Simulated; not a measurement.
# A two-dimensional sheet of Hf₂NO₂ of the M2XT2-hcp type: a line through an energy map

One line of a two-coordinate grid on a two-dimensional sheet of Hf₂NO₂ of the M2XT2-hcp type (5 atoms in the cell): thickness: height of O4 above O5, all heights scaled alike is varied, at lattice constant a of the sheet (both vectors scaled alike) = 3.213 Å.

Program: an electronic-structure code. Level of theory: DFT PBE+D3(BJ), scalar-relativistic, plane waves, PAW. These are calculated values, not measurements.

20 further runs of the same task are left out: 20 set aside as unsound or not needed.

### 1 The starting structure

It takes space group P-3m1 (No. 164, trigonal). Conventional cell: a = 3.213 Å, b = 3.213 Å, c = 34.000 Å, α = 90.00°, β = 90.00°, γ = 120.00°. Hf (site symmetry 3m) has 3 O at 2.13 Å and 3 N at 2.29 Å as nearest neighbours. Around N (site symmetry -3m) lie 6 Hf at 2.29 Å. O (site symmetry 3m) is surrounded by 3 Hf at 2.13 Å.

As a file:

```
CELL_PARAMETERS angstrom
3.21300 0.00000 0.00000
-1.60650 2.78254 0.00000
0.00000 0.00000 34.00000
ATOMIC_POSITIONS crystal
Hf 0.33333 0.66667 0.53965
Hf 0.66667 0.33333 0.46035
N 0.00000 0.00000 0.50000
O 0.00000 0.00000 0.57016
O 0.00000 0.00000 0.42984
```

This is the geometry of the first run shown, built on a cell relaxed beforehand with the same method.

### 2 The scan

Atoms count from 1 in the order of the input.

The lattice constant and the thickness of a sheet are varied, nothing relaxed.

First coordinate, lattice constant a of the sheet (both vectors scaled alike): 7 values from 3.004 to 3.255 Å. Second coordinate, thickness: height of O4 above O5, all heights scaled alike: 7 values from 4.771 to 5.294 Å.

Nothing else is relaxed. Points are written as (first, second).

### 3 Point (3.213 Å, 4.771 Å)

Along c the cell is not periodic, so the sheet has no images above or below.

input.yaml reads:

```yaml
crystal:
  lattice:
    - [3.213, 0.0, 0.0]
    - [-1.6065, 2.7825396224, 0.0]
    - [0.0, 0.0, 34.0]
  atoms:
    - { symbol: Hf, position: [0.3333333333, 0.6666666667, 0.5396490825] }
    - { symbol: Hf, position: [0.6666666667, 0.3333333333, 0.4603509175] }
    - { symbol: "N", position: [0.0, 0.0, 0.5] }
    - { symbol: O, position: [0.0, 0.0, 0.5701617647] }
    - { symbol: O, position: [0.0, 0.0, 0.4298382353] }
  periodic: [true, true, false]
basis:
  ecutwfc: 420
kpoints:
  mp_grid: { grid: [15, 15, 1] }
hamiltonian:
  xc: pbe
  pseudopotentials: { kind: paw, paw: { folder: soft_1 } }
  dispersion: d3bj
scf:
  occupations: { method: gaussian, width: 0.1 }
output:
  forces: true
  stress: true
  eigenvalues: true
```

On the command line:

```bash
dft run input.yaml --threads 1 --pin off --max-ram 3072MiB --backend cpu --events-out ev --progress --plain --runs-dir out
```

Output, shortened:

```text
Warning: RAYON_NUM_THREADS=1 ignored (pool sized by the plan → 1); use --threads N
[...]
Pseudopotentials: kind: paw
Pseudopotential: Hf, paw, valence charge 26, recommended cutoff 420 eV (normal), <dir>
Pseudopotential: N, paw, valence charge 5, recommended cutoff 420 eV (normal), <dir>
Pseudopotential: O, paw, valence charge 6, recommended cutoff 420 eV (normal), <dir>
Functional definition: PBE
[...]
Crystal: 5 atoms, lattice volume = 303.970 Å³
Basis set: ecut = 420 eV, 6005 PW (Γ), exchange–correlation on 48×48×480 points (8 copies of the dense FFT grid, shifted against one another)
Bands: 42, of which v1, the nominal top of the filled ones, is band 35 counted from 1 (34 counted from 0)
Symmetry: 12 space group operations
Space group: P-3m1 (ITA 164), of the structure as read, at distance tolerance 6.7e-5 Å
k-points: 27 of 225
[...]
SCF iter   1: F=—  HF=-32976.806095 eV  |F-HF|=—  |Δ(HF+E_count)|=         —  Δρ=8.08e-2  dr2=2.38e1  ethr=3.10e-3  ⟨swp⟩=10.7  Hψ=6693  notcnv=0
[...]
SCF iter  11: F=-32970.489925 eV  HF=-32970.489925 eV  |F-HF|=1.18e-7  |Δ(HF+E_count)|=   7.47e-7  Δρ=2.39e-6  dr2=1.09e-8  ethr=1.45e-10  ⟨swp⟩=25.1  Hψ=10610  notcnv=0
[...]
SCF converged after 11 iterations
Free energy (F): -32970.489925 eV
[...]
E sigma→0 (E₀):  -32970.483353 eV
Entropy (-TS):   -0.013143 eV (-2.629 meV/atom)
Fermi energy:    -6.195615 eV
[...]
--- Forces (eV/Å), atoms counted from 1 ---
  atom   1  Hf    -0.00000000     0.00000000     0.79635676
  atom   2  Hf     0.00000000    -0.00000000    -0.79635676
  atom   3  N      0.00000000     0.00000000     0.00000000
  atom   4  O      0.00000000     0.00000000     0.98571951
  atom   5  O     -0.00000000    -0.00000000    -0.98571951
[...]
--- 2D stress c σ (N/m, compression-positive) ---
       -8.286278      -0.000000       0.000000
        0.000000      -8.286278       0.000000
        0.000000       0.000000       0.000000
  P = ½ c Tr σ = -8.2863 N/m
--- Band table (eV; the first three rows and the last of 27) ---
[...]
```

Run time: 32 s. Hardware: 1 thread of Intel Xeon Platinum 8488C (Sapphire Rapids), shared host; peak memory 0.7 GiB.

This gives work function 6.20 eV.

### 4 The run at (3.213 Å, 4.858 Å)

input.yaml reads:

```yaml
crystal:
  lattice:
    - [3.213, 0.0, 0.0]
    - [-1.6065, 2.7825396224, 0.0]
    - [0.0, 0.0, 34.0]
  atoms:
    - { symbol: Hf, position: [0.3333333333, 0.6666666667, 0.5403720903] }
    - { symbol: Hf, position: [0.6666666667, 0.3333333333, 0.4596279097] }
    - { symbol: "N", position: [0.0, 0.0, 0.5] }
    - { symbol: O, position: [0.0, 0.0, 0.5714411765] }
    - { symbol: O, position: [0.0, 0.0, 0.4285588235] }
  periodic: [true, true, false]
basis:
  ecutwfc: 420
kpoints:
  mp_grid: { grid: [15, 15, 1] }
hamiltonian:
  xc: pbe
  pseudopotentials: { kind: paw, paw: { folder: soft_1 } }
  dispersion: d3bj
scf:
  occupations: { method: gaussian, width: 0.1 }
output:
  forces: true
  stress: true
  eigenvalues: true
```

On the command line:

```bash
dft run input.yaml --threads 1 --pin off --max-ram 3072MiB --backend cpu --events-out ev --progress --plain --runs-dir out
```

Output, shortened:

```text
Warning: RAYON_NUM_THREADS=1 ignored (pool sized by the plan → 1); use --threads N
[...]
Pseudopotentials: kind: paw
Pseudopotential: Hf, paw, valence charge 26, recommended cutoff 420 eV (normal), <dir>
Pseudopotential: N, paw, valence charge 5, recommended cutoff 420 eV (normal), <dir>
Pseudopotential: O, paw, valence charge 6, recommended cutoff 420 eV (normal), <dir>
Functional definition: PBE
[...]
Crystal: 5 atoms, lattice volume = 303.970 Å³
Basis set: ecut = 420 eV, 6005 PW (Γ), exchange–correlation on 48×48×480 points (8 copies of the dense FFT grid, shifted against one another)
Bands: 42, of which v1, the nominal top of the filled ones, is band 35 counted from 1 (34 counted from 0)
Symmetry: 12 space group operations
Space group: P-3m1 (ITA 164), of the structure as read, at distance tolerance 6.7e-5 Å
k-points: 27 of 225
[...]
SCF iter   1: F=—  HF=-32976.819692 eV  |F-HF|=—  |Δ(HF+E_count)|=         —  Δρ=8.02e-2  dr2=2.36e1  ethr=3.10e-3  ⟨swp⟩=10.6  Hψ=6570  notcnv=0  defer=2
[...]
SCF iter  11: F=-32970.587666 eV  HF=-32970.587666 eV  |F-HF|=2.27e-7  |Δ(HF+E_count)|=   6.89e-7  Δρ=2.88e-6  dr2=1.35e-8  ethr=1.45e-10  ⟨swp⟩=25.0  Hψ=10535  notcnv=0
[...]
SCF converged after 11 iterations
Free energy (F): -32970.587666 eV
[...]
E sigma→0 (E₀):  -32970.581137 eV
Entropy (-TS):   -0.013059 eV (-2.612 meV/atom)
Fermi energy:    -6.214586 eV
[...]
--- Forces (eV/Å), atoms counted from 1 ---
  atom   1  Hf     0.00000000     0.00000000     0.60649669
  atom   2  Hf    -0.00000000    -0.00000000    -0.60649669
  atom   3  N      0.00000000     0.00000000     0.00000000
  atom   4  O      0.00000000     0.00000000     0.47692674
  atom   5  O     -0.00000000    -0.00000000    -0.47692674
[...]
--- 2D stress c σ (N/m, compression-positive) ---
       -9.189565       0.000000       0.000000
        0.000000      -9.189565       0.000000
        0.000000       0.000000       0.000000
  P = ½ c Tr σ = -9.1896 N/m
--- Band table (eV; the first three rows and the last of 27) ---
[...]
```

Wall time 21 s (1 thread of Intel Xeon Platinum 8488C (Sapphire Rapids), shared host); peak memory 0.71 GiB.

From the log: work function 6.21 eV.

### 5 The run at (3.213 Å, 4.945 Å)

input.yaml reads:

```yaml
crystal:
  lattice:
    - [3.213, 0.0, 0.0]
    - [-1.6065, 2.7825396224, 0.0]
    - [0.0, 0.0, 34.0]
  atoms:
    - { symbol: Hf, position: [0.3333333333, 0.6666666667, 0.5410950981] }
    - { symbol: Hf, position: [0.6666666667, 0.3333333333, 0.4589049019] }
    - { symbol: "N", position: [0.0, 0.0, 0.5] }
    - { symbol: O, position: [0.0, 0.0, 0.5727205882] }
    - { symbol: O, position: [0.0, 0.0, 0.4272794118] }
  periodic: [true, true, false]
basis:
  ecutwfc: 420
kpoints:
  mp_grid: { grid: [15, 15, 1] }
hamiltonian:
  xc: pbe
  pseudopotentials: { kind: paw, paw: { folder: soft_1 } }
  dispersion: d3bj
scf:
  occupations: { method: gaussian, width: 0.1 }
output:
  forces: true
  stress: true
  eigenvalues: true
```

On the command line:

```bash
dft run input.yaml --threads 1 --pin off --max-ram 3072MiB --backend cpu --events-out ev --progress --plain --runs-dir out
```

Output, shortened:

```text
Warning: RAYON_NUM_THREADS=1 ignored (pool sized by the plan → 1); use --threads N
[...]
Pseudopotentials: kind: paw
Pseudopotential: Hf, paw, valence charge 26, recommended cutoff 420 eV (normal), <dir>
Pseudopotential: N, paw, valence charge 5, recommended cutoff 420 eV (normal), <dir>
Pseudopotential: O, paw, valence charge 6, recommended cutoff 420 eV (normal), <dir>
Functional definition: PBE
[...]
Crystal: 5 atoms, lattice volume = 303.970 Å³
Basis set: ecut = 420 eV, 6005 PW (Γ), exchange–correlation on 48×48×480 points (8 copies of the dense FFT grid, shifted against one another)
Bands: 42, of which v1, the nominal top of the filled ones, is band 35 counted from 1 (34 counted from 0)
Symmetry: 12 space group operations
Space group: P-3m1 (ITA 164), of the structure as read, at distance tolerance 6.7e-5 Å
k-points: 27 of 225
[...]
SCF iter   1: F=—  HF=-32976.790466 eV  |F-HF|=—  |Δ(HF+E_count)|=         —  Δρ=7.97e-2  dr2=2.35e1  ethr=3.10e-3  ⟨swp⟩=10.4  Hψ=6504  notcnv=0  defer=2
[...]
SCF iter  10: F=-32970.633950 eV  HF=-32970.633950 eV  |F-HF|=6.95e-7  |Δ(HF+E_count)|=   2.57e-6  Δρ=7.80e-6  dr2=8.32e-8  ethr=1.45e-10  ⟨swp⟩=22.8  Hψ=11793  notcnv=0
[...]
SCF converged after 10 iterations
Free energy (F): -32970.633950 eV
[...]
E sigma→0 (E₀):  -32970.627364 eV
Entropy (-TS):   -0.013172 eV (-2.634 meV/atom)
Fermi energy:    -6.239274 eV
[...]
--- Forces (eV/Å), atoms counted from 1 ---
  atom   1  Hf     0.00000000     0.00000000     0.44178912
  atom   2  Hf     0.00000000    -0.00000000    -0.44178912
  atom   3  N      0.00000000     0.00000000     0.00000000
  atom   4  O      0.00000000     0.00000000     0.00232419
  atom   5  O      0.00000000    -0.00000000    -0.00232419
[...]
--- 2D stress c σ (N/m, compression-positive) ---
      -10.004104       0.000000       0.000000
       -0.000000     -10.004104      -0.000000
        0.000000       0.000000       0.000000
  P = ½ c Tr σ = -10.0041 N/m
--- Band table (eV; the first three rows and the last of 27) ---
[...]
```

Run time: 21 s. Hardware: 1 thread of Intel Xeon Platinum 8488C (Sapphire Rapids), shared host; peak memory 0.71 GiB.

Read from this run: work function 6.24 eV.

### 6 Point (3.213 Å, 5.033 Å)

input.yaml reads:

```yaml
crystal:
  lattice:
    - [3.213, 0.0, 0.0]
    - [-1.6065, 2.7825396224, 0.0]
    - [0.0, 0.0, 34.0]
  atoms:
    - { symbol: Hf, position: [0.3333333333, 0.6666666667, 0.5418264164] }
    - { symbol: Hf, position: [0.6666666667, 0.3333333333, 0.4581735836] }
    - { symbol: "N", position: [0.0, 0.0, 0.5] }
    - { symbol: O, position: [0.0, 0.0, 0.5740147059] }
    - { symbol: O, position: [0.0, 0.0, 0.4259852941] }
  periodic: [true, true, false]
basis:
  ecutwfc: 420
kpoints:
  mp_grid: { grid: [15, 15, 1] }
hamiltonian:
  xc: pbe
  pseudopotentials: { kind: paw, paw: { folder: soft_1 } }
  dispersion: d3bj
scf:
  occupations: { method: gaussian, width: 0.1 }
output:
  forces: true
  stress: true
  eigenvalues: true
```

On the command line:

```bash
dft run input.yaml --threads 1 --pin off --max-ram 3072MiB --backend cpu --events-out ev --progress --plain --runs-dir out
```

Output, shortened:

```text
Warning: RAYON_NUM_THREADS=1 ignored (pool sized by the plan → 1); use --threads N
[...]
Pseudopotentials: kind: paw
Pseudopotential: Hf, paw, valence charge 26, recommended cutoff 420 eV (normal), <dir>
Pseudopotential: N, paw, valence charge 5, recommended cutoff 420 eV (normal), <dir>
Pseudopotential: O, paw, valence charge 6, recommended cutoff 420 eV (normal), <dir>
Functional definition: PBE
[...]
Crystal: 5 atoms, lattice volume = 303.970 Å³
Basis set: ecut = 420 eV, 6005 PW (Γ), exchange–correlation on 48×48×480 points (8 copies of the dense FFT grid, shifted against one another)
Bands: 42, of which v1, the nominal top of the filled ones, is band 35 counted from 1 (34 counted from 0)
Symmetry: 12 space group operations
Space group: P-3m1 (ITA 164), of the structure as read, at distance tolerance 6.7e-5 Å
k-points: 27 of 225
[...]
SCF iter   1: F=—  HF=-32976.720325 eV  |F-HF|=—  |Δ(HF+E_count)|=         —  Δρ=7.93e-2  dr2=2.35e1  ethr=3.10e-3  ⟨swp⟩=10.3  Hψ=6400  notcnv=0  defer=2
[...]
SCF iter  10: F=-32970.632528 eV  HF=-32970.632528 eV  |F-HF|=8.92e-7  |Δ(HF+E_count)|=   2.05e-6  Δρ=7.21e-6  dr2=6.74e-8  ethr=1.45e-10  ⟨swp⟩=22.7  Hψ=12000  notcnv=0
[...]
SCF converged after 10 iterations
Free energy (F): -32970.632528 eV
[...]
E sigma→0 (E₀):  -32970.625823 eV
Entropy (-TS):   -0.013412 eV (-2.682 meV/atom)
Fermi energy:    -6.269539 eV
[...]
--- Forces (eV/Å), atoms counted from 1 ---
  atom   1  Hf     0.00000000     0.00000000     0.29911997
  atom   2  Hf     0.00000000    -0.00000000    -0.29911997
  atom   3  N      0.00000000     0.00000000     0.00000000
  atom   4  O     -0.00000000     0.00000000    -0.44628595
  atom   5  O      0.00000000    -0.00000000     0.44628595
[...]
--- 2D stress c σ (N/m, compression-positive) ---
      -10.741624      -0.000000       0.000000
        0.000000     -10.741624       0.000000
        0.000000       0.000000       0.000000
  P = ½ c Tr σ = -10.7416 N/m
--- Band table (eV; the first three rows and the last of 27) ---
[...]
```

Run time: 20 s. Hardware: 1 thread of Intel Xeon Platinum 8488C (Sapphire Rapids), shared host; peak memory 0.7 GiB.

This gives work function 6.27 eV.

### 7 Point (3.213 Å, 5.120 Å)

input.yaml reads:

```yaml
crystal:
  lattice:
    - [3.213, 0.0, 0.0]
    - [-1.6065, 2.7825396224, 0.0]
    - [0.0, 0.0, 34.0]
  atoms:
    - { symbol: Hf, position: [0.3333333333, 0.6666666667, 0.5425494242] }
    - { symbol: Hf, position: [0.6666666667, 0.3333333333, 0.4574505758] }
    - { symbol: "N", position: [0.0, 0.0, 0.5] }
    - { symbol: O, position: [0.0, 0.0, 0.5752941176] }
    - { symbol: O, position: [0.0, 0.0, 0.4247058824] }
  periodic: [true, true, false]
basis:
  ecutwfc: 420
kpoints:
  mp_grid: { grid: [15, 15, 1] }
hamiltonian:
  xc: pbe
  pseudopotentials: { kind: paw, paw: { folder: soft_1 } }
  dispersion: d3bj
scf:
  occupations: { method: gaussian, width: 0.1 }
output:
  forces: true
  stress: true
  eigenvalues: true
```

On the command line:

```bash
dft run input.yaml --threads 1 --pin off --max-ram 3072MiB --backend cpu --events-out ev --progress --plain --runs-dir out
```

Output, shortened:

```text
Warning: RAYON_NUM_THREADS=1 ignored (pool sized by the plan → 1); use --threads N
[...]
Pseudopotentials: kind: paw
Pseudopotential: Hf, paw, valence charge 26, recommended cutoff 420 eV (normal), <dir>
Pseudopotential: N, paw, valence charge 5, recommended cutoff 420 eV (normal), <dir>
Pseudopotential: O, paw, valence charge 6, recommended cutoff 420 eV (normal), <dir>
Functional definition: PBE
[...]
Crystal: 5 atoms, lattice volume = 303.970 Å³
Basis set: ecut = 420 eV, 6005 PW (Γ), exchange–correlation on 48×48×480 points (8 copies of the dense FFT grid, shifted against one another)
Bands: 42, of which v1, the nominal top of the filled ones, is band 35 counted from 1 (34 counted from 0)
Symmetry: 12 space group operations
Space group: P-3m1 (ITA 164), of the structure as read, at distance tolerance 6.7e-5 Å
k-points: 27 of 225
[...]
SCF iter   1: F=—  HF=-32976.616740 eV  |F-HF|=—  |Δ(HF+E_count)|=         —  Δρ=7.89e-2  dr2=2.35e1  ethr=3.10e-3  ⟨swp⟩=10.5  Hψ=6410  notcnv=0
[...]
SCF iter  11: F=-32970.587136 eV  HF=-32970.587136 eV  |F-HF|=2.38e-7  |Δ(HF+E_count)|=   6.47e-7  Δρ=2.72e-6  dr2=1.42e-8  ethr=1.45e-10  ⟨swp⟩=22.9  Hψ=9509  notcnv=0
[...]
SCF converged after 11 iterations
Free energy (F): -32970.587136 eV
[...]
E sigma→0 (E₀):  -32970.580296 eV
Entropy (-TS):   -0.013680 eV (-2.736 meV/atom)
Fermi energy:    -6.304272 eV
[...]
--- Forces (eV/Å), atoms counted from 1 ---
  atom   1  Hf    -0.00000000     0.00000000     0.18003109
  atom   2  Hf    -0.00000000    -0.00000000    -0.18003109
  atom   3  N      0.00000000     0.00000000     0.00000000
  atom   4  O     -0.00000000     0.00000000    -0.86164256
  atom   5  O      0.00000000    -0.00000000     0.86164256
[...]
--- 2D stress c σ (N/m, compression-positive) ---
      -11.387987       0.000000       0.000000
        0.000000     -11.387987       0.000000
        0.000000       0.000000       0.000000
  P = ½ c Tr σ = -11.3880 N/m
--- Band table (eV; the first three rows and the last of 27) ---
[...]
```

It took 20 s on 1 thread of Intel Xeon Platinum 8488C (Sapphire Rapids), shared host; peak memory 0.71 GiB.

This gives work function 6.30 eV.

### 8 The line in numbers

| thickness: height of O4 above O5, all heights scaled alike (Å) | step | energy (meV/atom) | slope (meV/atom per Å) | work function of the top face (eV) |
| --- | --- | --- | --- | --- |
| 4.771 | 3 | 29 | −287 | 6.196 |
| 4.858 | 4 | 9 | −164 | 6.215 |
| 4.945 | 5 | 0 | −50 | 6.239 |
| 5.033 | 6 | 0.28 | 55 | 6.269 |
| 5.120 | 7 | 9 | 152 | 6.304 |
| 5.207 | – | 27 | 241 | 6.343 |
| 5.294 | – | 51 | 324 | 6.387 |

Energies count from the lowest point of the line. Rows without a step come from runs not printed here or follow by symmetry. Slopes come from the forces (and the stress, where the cell changes), not from differences of energies.

Along the line the energy is lowest at 4.945 Å. A fit to energies and slopes at the lowest point and its two neighbours puts the minimum at 4.9862 Å, with a curvature of about 1200 meV/atom per Å². The highest point computed, at 5.294 Å, lies 51 meV/atom above the lowest. This is one cut through a surface in two coordinates; the map's lowest point lies off it. The runs treat Hf without spin-orbit coupling. The final runs have no spin polarisation, so no magnetic state was tried and one may lie lower.
